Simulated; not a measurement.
**TiSeS: one candidate of a structure search**

Aim: relax a trial structure of TiSeS and see where it ends.

Computed with an electronic-structure code (DFT PBE, scalar-relativistic, plane waves, PAW, unless a step's input says otherwise).

## (1) The starting structure

It takes space group P4mm (No. 99, tetragonal). The conventional cell has a = 3.415 Å, b = 3.415 Å, c = 5.929 Å, α = 90.00°, β = 90.00°, γ = 90.00°. Around Ti (site symmetry 4mm) lie 1 S at 2.47 Å and 4 Se at 3.00 Å. Around Se (site symmetry 4mm) lie 4 S at 2.94 Å and 4 Ti at 3.00 Å. S (site symmetry 4mm) has 1 Ti at 2.47 Å as nearest neighbours.

Structure file:

```xyz
3
Lattice="3.4146 0.0000 0.0000 0.0000 3.4146 0.0000 0.0000 0.0000 5.9292" Properties=species:S:1:pos:R:3 pbc="T T T"
Ti    0.0000    0.0000    5.7980
Se    1.7073    1.7073    4.0120
S     0.0000    0.0000    2.3409
```

A structure generator made this guess: random cell by space group and Wyckoff sites (P4mm, No. 99). Lengths come from tabulated atomic sizes and are only a guess.

## (2) The guess as it stands, on a coarse mesh

input.yaml reads:

```yaml
crystal:
  lattice:
    - [3.41455064, 0.0, 0.0]
    - [0.0, 3.41455064, 0.0]
    - [0.0, 0.0, 5.92924015]
  atoms:
    - { symbol: Ti, position: [0.0, 0.0, 0.97787065], spin: 1.0 }
    - { symbol: Se, position: [0.5, 0.5, 0.6766509] }
    - { symbol: S, position: [0.0, 0.0, 0.39481239] }
basis:
  ecutwfc: 420
kpoints:
  mp_grid: { grid: [6, 6, 4] }
hamiltonian:
  xc: pbe
scf:
  occupations: { method: gaussian, width: 0.1 }
  lower_state_search: "off"
output:
  forces: true
  stress: true
  eigenvalues: true
  populations: true
magnetization:
  spin_polarized: true
```

On the command line:

```bash
$ dft run input.yaml --threads 1 --pin off --max-ram 2560MiB --backend cpu --events-out ev --progress --plain --runs-dir out
```

Standard output, cut to the lines that bear on the results:

```text
Warning: RAYON_NUM_THREADS=1 ignored (pool sized by the plan → 1); use --threads N
[...]
Pseudopotentials: kind: paw
Pseudopotential: Ti, paw, valence charge 12, recommended cutoff 420 eV (normal), Ti.paw
Pseudopotential: Se, paw, valence charge 16, recommended cutoff 420 eV (normal), Se.paw
Pseudopotential: S, paw, valence charge 6, recommended cutoff 420 eV (normal), S.paw
Functional definition: PBE
[...]
Crystal: 3 atoms, lattice volume = 69.130 Å³
Basis set: ecut = 420 eV, 1359 PW (Γ), exchange–correlation on 48×48×80 points (8 copies of the dense FFT grid, shifted against one another)
Bands: 22, of which v1, the nominal top of the filled ones, is band 17 counted from 1 (16 counted from 0)
Symmetry: 8 space group operations
[...]
E sigma→0 (E₀):  -8870.785660 eV
Entropy (-TS):   -0.010058 eV (-3.353 meV/atom)
Fermi energy:    7.702123 eV
[...]
--- Forces (eV/Å), atoms counted from 1 ---
  atom   1  Ti    -0.00000000     0.00000000    -0.18634961
  atom   2  Se     0.00000000    -0.00000000     3.14013980
  atom   3  S     -0.00000000     0.00000000    -2.95379706
[...]
--- Stress (GPa, compression-positive) ---
       -3.405572       0.000000      -0.000000
        0.000000      -3.405572       0.000000
       -0.000000       0.000000     -24.629650
  P = ⅓ Tr σ = -10.4803 GPa (-104.803 kbar)
--- Band table (eV; the first three rows and the last of 60) ---
[... band rows left out ...]
[...]
--- Löwdin populations: 3 sites ---
  site symbol       q [e]    m [muB]
     0     Ti     11.3074     0.5294
     1     Se     16.1673    -0.0503
     2      S      6.3315    -0.1217
  spilling = 0.005700 (of n_electrons = 34.000000)
```

Wall time 16 s (1 thread of Intel Xeon at 2.70GHz, shared host); peak memory 0.44 GiB.

Site by site:

```
atom  moment in the atom's sphere (μB)  Löwdin electrons
 Ti1                              0.37             11.31
 Se2                             -0.04             16.17
  S3                             -0.08              6.33
```

The Löwdin counts miss 0.19 of the 34 electrons, which the atomic orbitals do not span, so they are no charges.

The probe gives pressure -10.5 GPa, largest force 3.14 eV/Å, gap on this mesh none (metal). A cheap, loose relaxation comes first.

## (3) A loose first relaxation

input.yaml, as its differences from that of step 2:

```diff
@@ -25 +25,6 @@
   spin_polarized: true
+relax:
+  adjacent_minimum: "off"
+  f_tol: 0.04
+  max_steps: 70
+  cell: { stress_tol: 0.4 }
```

On the command line:

```bash
$ dft run input.yaml --threads 1 --pin off --max-ram 2560MiB --backend cpu --events-out ev --progress --plain --runs-dir out
```

Standard output:

```text
Warning: RAYON_NUM_THREADS=1 ignored (pool sized by the plan → 1); use --threads N
Engine: dft, x86_64-unknown-linux-gnu
Pseudopotentials: kind: paw
Pseudopotential: Ti, paw, valence charge 12, recommended cutoff 420 eV (normal), Ti.paw
Pseudopotential: Se, paw, valence charge 16, recommended cutoff 420 eV (normal), Se.paw
Pseudopotential: S, paw, valence charge 6, recommended cutoff 420 eV (normal), S.paw
Functional definition: PBE
  parameter kappa = 0.804
  parameter beta = 0.06672455060314922
  exchange = pbe_x(kappa = kappa, mu = beta*pi^2/3)
  correlation = pbe_c(beta = beta)
Crystal: 3 atoms, lattice volume = 69.130 Å³
Basis set: ecut = 420 eV, 1359 PW (Γ), exchange–correlation on 48×48×80 points (8 copies of the dense FFT grid, shifted against one another)
Bands: 22, of which v1, the nominal top of the filled ones, is band 17 counted from 1 (16 counted from 0)
Symmetry: 8 space group operations
Space group: P4mm (ITA 99), of the structure as read, at distance tolerance 4.1e-5 Å
Magnetic group: BNS 99.163 (UNI 823), of the structure as read, at distance tolerance 4.1e-5 Å
k-points: 30 of 144 (time reversal used)
Non-local potential: Ti, projectors of the file, l = 0: 3, l = 1: 2, l = 2: 3, l = 3: 1
Non-local potential: Se, projectors of the file, l = 0: 2, l = 1: 2, l = 2: 3, l = 3: 1
Non-local potential: S, projectors of the file, l = 0: 2, l = 1: 2, l = 2: 2
PAW form: soft (Blöchl's): semilocal exchange-correlation on the pseudo side does not see the compensation charge
PAW one-centre angular grid: Ti, 590 points (default); XC on 64 Gauss nodes
PAW one-centre angular grid: Se, 590 points (default); XC on 64 Gauss nodes
PAW one-centre angular grid: S, 110 points (default); XC on 64 Gauss nodes
Initial density: superposition of atomic densities (chi_scale 0.1, normalization cell, long waves kept (reshape's long-wave potential 0.06 eV rms))
Starting moments: Σ|m| = 1 μB on 1 of 3 sites
Initial wavefunctions: pseudopotential atomic-orbital guess
Functional: x = pbe(κ = 0.804, μ = 0.2195149727645171), c = pbe(β = 0.06672455060314922)
SCF iter   1: F=—  HF=-8873.095969 eV  |F-HF|=—  |Δ(HF+E_count)|=         —  Δρ=6.13e-2 (↑5.99e-2 ↓6.13e-2)  dr2=3.16e1  dr2_m=2.31e-2  M=0.838 μB ∫|m|=1.198 μB  β_m=1.00  ethr=3.10e-3  ⟨swp⟩=5.0  Hψ=5061  notcnv=0
preconditioner: auto → Kerker (q_TF=auto, 2.424 Å⁻¹)  [metal: Δε(μ)=0.017 eV  Ē_g=5.528 eV  σ=0.100 eV  W_gap=0.09  n_scr=16 (ndim 8)  ℏωp=17.9 eV  f_vac=0.003  D(μ)=3.65/eV (n_scr^D=36)]
spin=Collinear: Kerker preconditioning applied to the charge; magnetization (m = ρ↑ − ρ↓) channel mixes plain (no charge-response kernel on spin).
SCF iter   2: F=—  HF=-8871.533865 eV  |F-HF|=—  |Δ(HF+E_count)|=    1.56e0  Δρ=4.57e-2 (↑4.57e-2 ↓2.09e-2)  dr2=3.84e0  dr2_m=1.58e-1  M=0.345 μB ∫|m|=0.693 μB  β_m=0.30  ethr=3.10e-3  ⟨swp⟩=3.0  Hψ=3367  notcnv=0  defer=25
SCF iter   3: F=—  HF=-8871.086719 eV  |F-HF|=—  |Δ(HF+E_count)|=   4.47e-1  Δρ=1.86e-2 (↑1.86e-2 ↓1.28e-2)  dr2=1.24e0  dr2_m=3.42e-2  M=0.448 μB ∫|m|=0.836 μB  β_m=0.30  ethr=3.10e-3  ⟨swp⟩=2.4  Hψ=2163  notcnv=0  defer=27
SCF iter   4: F=—  HF=-8870.889988 eV  |F-HF|=—  |Δ(HF+E_count)|=   1.97e-1  Δρ=1.77e-2 (↑1.51e-2 ↓1.77e-2)  dr2=1.69e0  dr2_m=5.00e-3  M=0.486 μB ∫|m|=0.929 μB  β_m=1.00  ethr=3.10e-3  ⟨swp⟩=2.4  Hψ=2470  notcnv=0  defer=28
SCF iter   5: F=—  HF=-8870.852792 eV  |F-HF|=—  |Δ(HF+E_count)|=   3.72e-2  Δρ=1.78e-2 (↑1.78e-2 ↓8.40e-3)  dr2=8.16e-1  dr2_m=1.90e-2  M=0.347 μB ∫|m|=0.747 μB  β_m=0.30  ethr=3.10e-3  ⟨swp⟩=2.3  Hψ=2124  notcnv=0  defer=24
SCF iter   6: F=—  HF=-8870.784300 eV  |F-HF|=—  |Δ(HF+E_count)|=   6.85e-2  Δρ=2.56e-3 (↑2.56e-3 ↓2.56e-3)  dr2=6.98e-3  dr2_m=2.37e-3  M=0.413 μB ∫|m|=0.809 μB  β_m=1.00  ethr=2.40e-3  ⟨swp⟩=2.0  Hψ=1804  notcnv=0  defer=25
SCF iter   7: F=—  HF=-8870.786694 eV  |F-HF|=—  |Δ(HF+E_count)|=   2.39e-3  Δρ=1.29e-3 (↑9.72e-4 ↓1.29e-3)  dr2=1.72e-3  dr2_m=2.90e-4  M=0.404 μB ∫|m|=0.787 μB  β_m=0.30  ethr=2.05e-5  ⟨swp⟩=2.1  Hψ=2284  notcnv=0  defer=25
SCF iter   8: F=—  HF=-8870.788199 eV  |F-HF|=—  |Δ(HF+E_count)|=   1.50e-3  Δρ=9.61e-4 (↑8.02e-4 ↓9.61e-4)  dr2=6.22e-4  dr2_m=3.75e-4  M=0.399 μB ∫|m|=0.775 μB  β_m=0.30  ethr=5.05e-6  ⟨swp⟩=2.0  Hψ=2272  notcnv=0  defer=25
Mixer restart at iter 8: flushing history
spin-set hold released at iteration 8 (site moments contracting): the magnetisation degrees of freedom join the quasi-Newton model from the next iteration; the mixer history was flushed
SCF iter   9: F=—  HF=-8870.789027 eV  |F-HF|=—  |Δ(HF+E_count)|=   8.28e-4  Δρ=8.53e-4 (↑8.39e-4 ↓8.53e-4)  dr2=2.81e-4  dr2_m=3.94e-4  M=0.394 μB ∫|m|=0.764 μB  β_m=0.63  ethr=1.83e-6  ⟨swp⟩=1.2  Hψ=1322  notcnv=0  defer=25
SCF iter  10: F=—  HF=-8870.790583 eV  |F-HF|=—  |Δ(HF+E_count)|=   1.56e-3  Δρ=8.29e-4 (↑2.30e-4 ↓8.29e-4)  dr2=9.84e-4  dr2_m=1.40e-4  M=0.379 μB ∫|m|=0.725 μB  β_m=0.67  ethr=8.26e-7  ⟨swp⟩=2.0  Hψ=2330  notcnv=0  defer=25
SCF iter  11: F=—  HF=-8870.790666 eV  |F-HF|=—  |Δ(HF+E_count)|=   8.29e-5  Δρ=7.49e-4 (↑7.49e-4 ↓1.54e-4)  dr2=6.65e-4  dr2_m=1.16e-4  M=0.372 μB ∫|m|=0.709 μB  β_m=0.76  ethr=8.26e-7  ⟨swp⟩=2.0  Hψ=1950  notcnv=0  defer=25
SCF iter  12: F=—  HF=-8870.790709 eV  |F-HF|=—  |Δ(HF+E_count)|=   4.26e-5  Δρ=3.02e-4 (↑3.02e-4 ↓1.42e-4)  dr2=6.69e-5  dr2_m=2.75e-5  M=0.369 μB ∫|m|=0.698 μB  β_m=0.66  ethr=8.26e-7  ⟨swp⟩=2.0  Hψ=1919  notcnv=0  defer=25
SCF iter  13: F=—  HF=-8870.790680 eV  |F-HF|=—  |Δ(HF+E_count)|=   2.86e-5  Δρ=9.62e-5 (↑9.62e-5 ↓7.88e-5)  dr2=1.55e-6  dr2_m=4.67e-6  M=0.367 μB ∫|m|=0.689 μB  β_m=0.83  ethr=1.97e-7  ⟨swp⟩=2.0  Hψ=2224  notcnv=0  defer=23
SCF iter  14: F=—  HF=-8870.790686 eV  |F-HF|=—  |Δ(HF+E_count)|=   6.29e-6  Δρ=3.77e-5 (↑3.77e-5 ↓3.68e-5)  dr2=2.86e-7  dr2_m=8.37e-7  M=0.365 μB ∫|m|=0.683 μB  β_m=0.92  ethr=4.56e-9  ⟨swp⟩=2.2  Hψ=2340  notcnv=0  defer=23
SCF iter  15: F=—  HF=-8870.790689 eV  |F-HF|=—  |Δ(HF+E_count)|=   2.55e-6  Δρ=2.49e-5 (↑2.49e-5 ↓1.11e-5)  dr2=7.39e-7  dr2_m=1.50e-7  M=0.365 μB ∫|m|=0.679 μB  β_m=0.96  ethr=2.94e-10  ⟨swp⟩=6.8  Hψ=5829  notcnv=0
SCF iter  16: F=—  HF=-8870.790689 eV  |F-HF|=—  |Δ(HF+E_count)|=   4.51e-7  Δρ=5.00e-6 (↑5.00e-6 ↓4.61e-6)  dr2=1.03e-7  dr2_m=6.57e-9  M=0.364 μB ∫|m|=0.677 μB  β_m=0.98  ethr=8.40e-10  ⟨swp⟩=2.0  Hψ=2332  notcnv=0
SCF iter  17: F=-8870.790689 eV  HF=-8870.790689 eV  |F-HF|=5.42e-10  |Δ(HF+E_count)|=   1.48e-8  Δρ=7.90e-7 (↑7.25e-7 ↓7.90e-7)  dr2=5.27e-10  dr2_m=2.98e-10  M=0.365 μB ∫|m|=0.677 μB  ethr=2.94e-10  ⟨swp⟩=3.8  Hψ=3885  notcnv=0
SCF 1 converged in 17 iterations: F = -8870.790689 eV  dr2 = 5.27e-10
relax step   1: F+E_penalty+E_count = -8870.79068935 eV  Δ(F+E_penalty+E_count) = +0.000e0 eV  max|allowed force component| = 3.140e0 eV/Å  Δτ_max = 0.0000 Å  P = -10.480 GPa  Ω = 69.130 Å³  (17 SCF iters, dr2 threshold 1.00e-7 eV, accepted)
[... from here on, the SCF cycles and remarks between the steps are left out ...]
relax step   2: F+E_penalty+E_count = -8872.13189659 eV  Δ(F+E_penalty+E_count) = -1.341e0 eV  max|allowed force component| = 2.718e0 eV/Å  Δτ_max = 0.1970 Å  P = -7.490 GPa  Ω = 65.739 Å³  energy of the carried Pulay correction = +1.495e-4 eV  (17 SCF iters, dr2 threshold 3.00e-7 eV, accepted)
relax step   3: F+E_penalty+E_count = -8872.99506270 eV  Δ(F+E_penalty+E_count) = -8.632e-1 eV  max|allowed force component| = 1.958e0 eV/Å  Δτ_max = 0.1982 Å  P = +1.888 GPa  Ω = 63.388 Å³  energy of the carried Pulay correction = +2.577e-4 eV  (14 SCF iters, dr2 threshold 3.00e-7 eV, accepted)
relax step   4: F+E_penalty+E_count = -8873.26113679 eV  Δ(F+E_penalty+E_count) = -2.661e-1 eV  max|allowed force component| = 9.325e-1 eV/Å  Δτ_max = 0.1946 Å  P = -0.900 GPa  Ω = 66.752 Å³  energy of the carried Pulay correction = +1.041e-4 eV  (15 SCF iters, dr2 threshold 3.00e-7 eV, accepted)
relax step   5: F+E_penalty+E_count = -8873.29814090 eV  Δ(F+E_penalty+E_count) = -3.700e-2 eV  max|allowed force component| = 5.407e-1 eV/Å  Δτ_max = 0.0946 Å  P = +0.431 GPa  Ω = 69.472 Å³  energy of the carried Pulay correction = -1.466e-5 eV  (10 SCF iters, dr2 threshold 3.00e-7 eV, accepted)
relax step   6: F+E_penalty+E_count = -8873.30690794 eV  Δ(F+E_penalty+E_count) = -8.767e-3 eV  max|allowed force component| = 4.379e-2 eV/Å  Δτ_max = 0.0357 Å  P = -0.177 GPa  Ω = 68.504 Å³  energy of the carried Pulay correction = +2.703e-5 eV  (10 SCF iters, dr2 threshold 3.00e-7 eV, accepted)
relax step   7: F+E_penalty+E_count = -8873.31509686 eV  Δ(F+E_penalty+E_count) = -8.189e-3 eV  max|allowed force component| = 7.786e-2 eV/Å  Δτ_max = 0.0367 Å  P = -0.229 GPa  Ω = 67.340 Å³  energy of the carried Pulay correction = +7.800e-5 eV  (12 SCF iters, dr2 threshold 3.00e-7 eV, accepted)
relax step   8: F+E_penalty+E_count = -8873.33137359 eV  Δ(F+E_penalty+E_count) = -1.628e-2 eV  max|allowed force component| = 5.539e-2 eV/Å  Δτ_max = 0.0527 Å  P = -0.054 GPa  Ω = 65.731 Å³  energy of the carried Pulay correction = +1.499e-4 eV  (12 SCF iters, dr2 threshold 3.00e-7 eV, accepted)
relax step   9: F+E_penalty+E_count = -8873.34879997 eV  Δ(F+E_penalty+E_count) = -1.743e-2 eV  max|allowed force component| = 2.248e-1 eV/Å  Δτ_max = 0.0598 Å  P = +0.491 GPa  Ω = 63.974 Å³  energy of the carried Pulay correction = +2.304e-4 eV  (10 SCF iters, dr2 threshold 3.00e-7 eV, accepted)
relax step  10: F+E_penalty+E_count = -8873.33075114 eV  Δ(F+E_penalty+E_count) = +1.805e-2 eV  max|allowed force component| = 3.995e-1 eV/Å  Δτ_max = 0.0856 Å  P = +1.956 GPa  Ω = 62.114 Å³  energy of the carried Pulay correction = +3.179e-4 eV  (10 SCF iters, dr2 threshold 3.00e-7 eV, rejected (line search))
relax step  11: F+E_penalty+E_count = -8873.35572154 eV  Δ(F+E_penalty+E_count) = -6.922e-3 eV  max|allowed force component| = 1.391e-1 eV/Å  Δτ_max = 0.0298 Å  P = -0.278 GPa  Ω = 64.414 Å³  energy of the carried Pulay correction = +2.100e-4 eV  (11 SCF iters, accepted)
relax step  12: F+E_penalty+E_count = -8873.35866398 eV  Δ(F+E_penalty+E_count) = -2.942e-3 eV  max|allowed force component| = 3.926e-2 eV/Å  Δτ_max = 0.0366 Å  P = +0.194 GPa  Ω = 63.574 Å³  energy of the carried Pulay correction = +2.490e-4 eV  (10 SCF iters, dr2 threshold 3.00e-7 eV, accepted)
relax step  13: F+E_penalty+E_count = -8873.35853382 eV  Δ(F+E_penalty+E_count) = +1.302e-4 eV  max|allowed force component| = 3.923e-2 eV/Å  Δτ_max = 0.0000 Å  P = +0.210 GPa  Ω = 63.574 Å³  stress off target by 3.21e-1 GPa  SCF on the basis re-selected at this cell (its energy is not comparable with the rows above)  (6 SCF iters)
basis re-selected at this cell: Δ(F+E_penalty+E_count) = +1.302e-4 eV, ΔP = +0.016 GPa vs the last step (what re-selecting the basis moved, of the pressure what is left beyond the Pulay correction that the steps carried, after the strain that the cell walked since its last selection, with what the two solves' SCF thresholds leave and, on support functions, any second-order correction that the steps lacked; it is no measure of the basis error at this ecutwfc). The dense FFT grid was sized anew with the basis: this SCF ran on 25×25×36 points, the steps before it on 24×24×40, so part of this shift can come from that change (see relax.cell in the input reference). This SCF's stress stands 3.21e-1 GPa from its target on what of the cell is left free (relax.cell.stress_tol is 4.00e-1 GPa) and its largest allowed force component is 3.92e-2 eV/Å (relax.f_tol is 4.00e-2 eV/Å): within both
SCF converged after 6 iterations
Magnetization: 0.0000 μB (17.0000 up, 17.0000 down)
Absolute magnetization: 0.0000 μB (∫|ρ↑−ρ↓|, with the PAW one-centre terms)
Spin contamination: 0.0000 ħ² per cell (⟨S²⟩ above its minimum at these occupations)
Per-site moments (μB) at R_I (Å): [(4.3418446267665474e-6, 0.8738219723704665), (-1.0732059364199427e-6, 1.0862406613620355), (-1.951731391484163e-6, 0.8738219723704665)]
Free energy (F): -8873.358534 eV
Harris-Foulkes:  -8873.358534 eV  (|F-HF|=3.17e-10)
Internal energy: -8873.351626 eV  (E = F + TS)
E sigma→0 (E₀):  -8873.355080 eV
Entropy (-TS):   -0.006908 eV (-2.303 meV/atom)
Fermi energy:    8.170577 eV
--- Per-component energies (eV) ---
  E_band       = -593.962590
  E_kinetic    = 497.003408
  E_local      = -3942.869098  (includes V_loc(G=0)·N_el)
  E_nonlocal   = -559.899327
  E_hartree    = 1837.542035
  E_xc         = -298.741090
  E_vxc        = -307.482924  (∫ρ·V_xc dr)
  E_paw        = -3558.584899  (= ΣΔE_a)
  E_vpaw       = 44.201702  (= ΣTr[D̂ρ^β])
  E_aug_tail   = -0.000482  (compensation charges beyond the density's cutoff)
  E_ewald      = -2847.802173
  E_smearing   = -0.006908  (= −TS)
  E_closure    = 0.000000  (closes the sum)
  Σ components = -8873.358534   (vs F -8873.358534, Δ=0.00e0)
--- Forces (eV/Å), atoms counted from 1 ---
  atom   1  Ti    -0.00000000     0.00000000     0.00966578
  atom   2  Se     0.00000000     0.00000000    -0.03923161
  atom   3  S      0.00000000    -0.00000000     0.02954877
  max |Σ_I F_I| component: 1.71e-5 eV/Å
--- Stress (GPa, compression-positive) ---
        0.320658       0.000000      -0.000000
        0.000000       0.320658       0.000000
       -0.000000       0.000000      -0.010995
  P = ⅓ Tr σ = 0.2101 GPa (2.101 kbar)
--- Band table (eV; the first three rows and the last of 60) ---
  k-point 0 ↑: bands = ["-49.2576", "-39.3260", "-39.3162", "-39.2526", "-39.2526", "-39.2346", "-25.5491", "-25.5491", "-25.4480", "-5.5928", "-3.4237", "4.3640", "6.2447", "6.2447", "7.3327", "7.4890", "7.5496", "7.5496", "8.7567", "10.1812", "10.1812", "10.3543"]
  k-point 1 ↑: bands = ["-49.2575", "-39.3260", "-39.3162", "-39.2526", "-39.2526", "-39.2346", "-25.5490", "-25.5490", "-25.4504", "-5.4402", "-3.5279", "4.1710", "6.1449", "6.1449", "6.7663", "7.3632", "7.5420", "7.5420", "8.7618", "10.4495", "10.4495", "10.9765"]
  k-point 2 ↑: bands = ["-49.2575", "-39.3260", "-39.3162", "-39.2526", "-39.2526", "-39.2346", "-25.5490", "-25.5490", "-25.4528", "-5.2607", "-3.6616", "4.0390", "6.0518", "6.0518", "6.1572", "7.3944", "7.5393", "7.5393", "8.7669", "10.7139", "10.7139", "11.3784"]
  k-point 29 ↓: bands = ["-49.2527", "-39.3259", "-39.3143", "-39.2528", "-39.2528", "-39.2340", "-25.5853", "-25.5853", "-25.4444", "-4.2532", "-3.0012", "3.7878", "3.7878", "4.3923", "5.5991", "5.5991", "6.2196", "9.7555", "10.2001", "10.2001", "10.4681", "10.5797"]
--- Relaxed structure (12 steps of the walk, 11 accepted, 1 SCFs on fresh bases) ---
  F+E_penalty+E_count = -8873.35853382 eV   max|allowed force component| = 3.923e-2 eV/Å   (the final SCF, on the basis selected at the relaxed cell)
  cell:  # Å, volume = 63.5736 Å³
    - [3.6237514246343685, 1.8877451504275093e-33, -1.0431028579413438e-16]
    - [2.3884733070395803e-33, 3.6237514246343685, 1.9593492768230354e-32]
    - [-1.8113093047832386e-16, 3.402337122759031e-32, 4.8412776262808945]
  atoms:
    - { symbol: Ti, position: [-2.2091826225318197e-17, 1.3536867230439914e-33, 0.9123892649293144] }
    - { symbol: Se, position: [0.49999999999999994, 0.49999999999999994, 0.7869939934698357] }
    - { symbol: S, position: [-1.5135248972743677e-17, -3.440620421070146e-33, 0.3499506816008498] }
--- Löwdin populations: 3 sites ---
  site symbol       q [e]    m [muB]
     0     Ti     11.2905     0.0000
     1     Se     16.3236    -0.0000
     2      S      6.2674    -0.0000
  spilling = 0.003484 (of n_electrons = 34.000000)
```

It took 2.9 min on 1 thread of Intel Xeon at 2.70GHz, shared host; peak memory 0.46 GiB.

Relaxation path:

```
step  E - E(step 1) (eV/cell)  largest force component (eV/Å)  pressure (GPa)  volume (Å³)
   1                   0.0000                          3.1401          -10.48        69.13
   2                  -1.3412                          2.7180           -7.49        65.74
   3                  -2.2044                          1.9578            1.89        63.39
   4                  -2.4704                          0.9325           -0.90        66.75
   5                  -2.5075                          0.5407            0.43        69.47
   6                  -2.5162                          0.0438           -0.18        68.50
   7                  -2.5244                          0.0779           -0.23        67.34
   8                  -2.5407                          0.0554           -0.05        65.73
   9                  -2.5581                          0.2248            0.49        63.97
  10                  -2.5401                          0.3995            1.96        62.11
  11                  -2.5650                          0.1391           -0.28        64.41
  12                  -2.5680                          0.0393            0.19        63.57
  13                  -2.5678                          0.0392            0.21        63.57
```

Step 1 is the start. Step 13 repeats the geometry before it on a plane-wave basis chosen anew for that cell, so its energy need not be comparable with the rows above. Step 10 was tried and not accepted.

|  | before | after | change |
| --- | --- | --- | --- |
| a (Å) | 3.415 | 3.624 | +6.1 % |
| b (Å) | 3.415 | 3.624 | +6.1 % |
| c (Å) | 5.929 | 4.841 | -18.3 % |
| volume (Å³/atom) | 23.04 | 21.19 | -8.0 % |
| shortest distance (Å) | 2.472 | 2.118 | -14.3 % |
| space group (0.01 Å) | P4mm | P4mm | same |

Forces and stress were held to the start's 8 operations: a distortion of lower symmetry was not tested.

By site:

```
atom  Löwdin electrons
 Ti1             11.29
 Se2             16.32
  S3              6.27
```

[end of part 1 of 2]
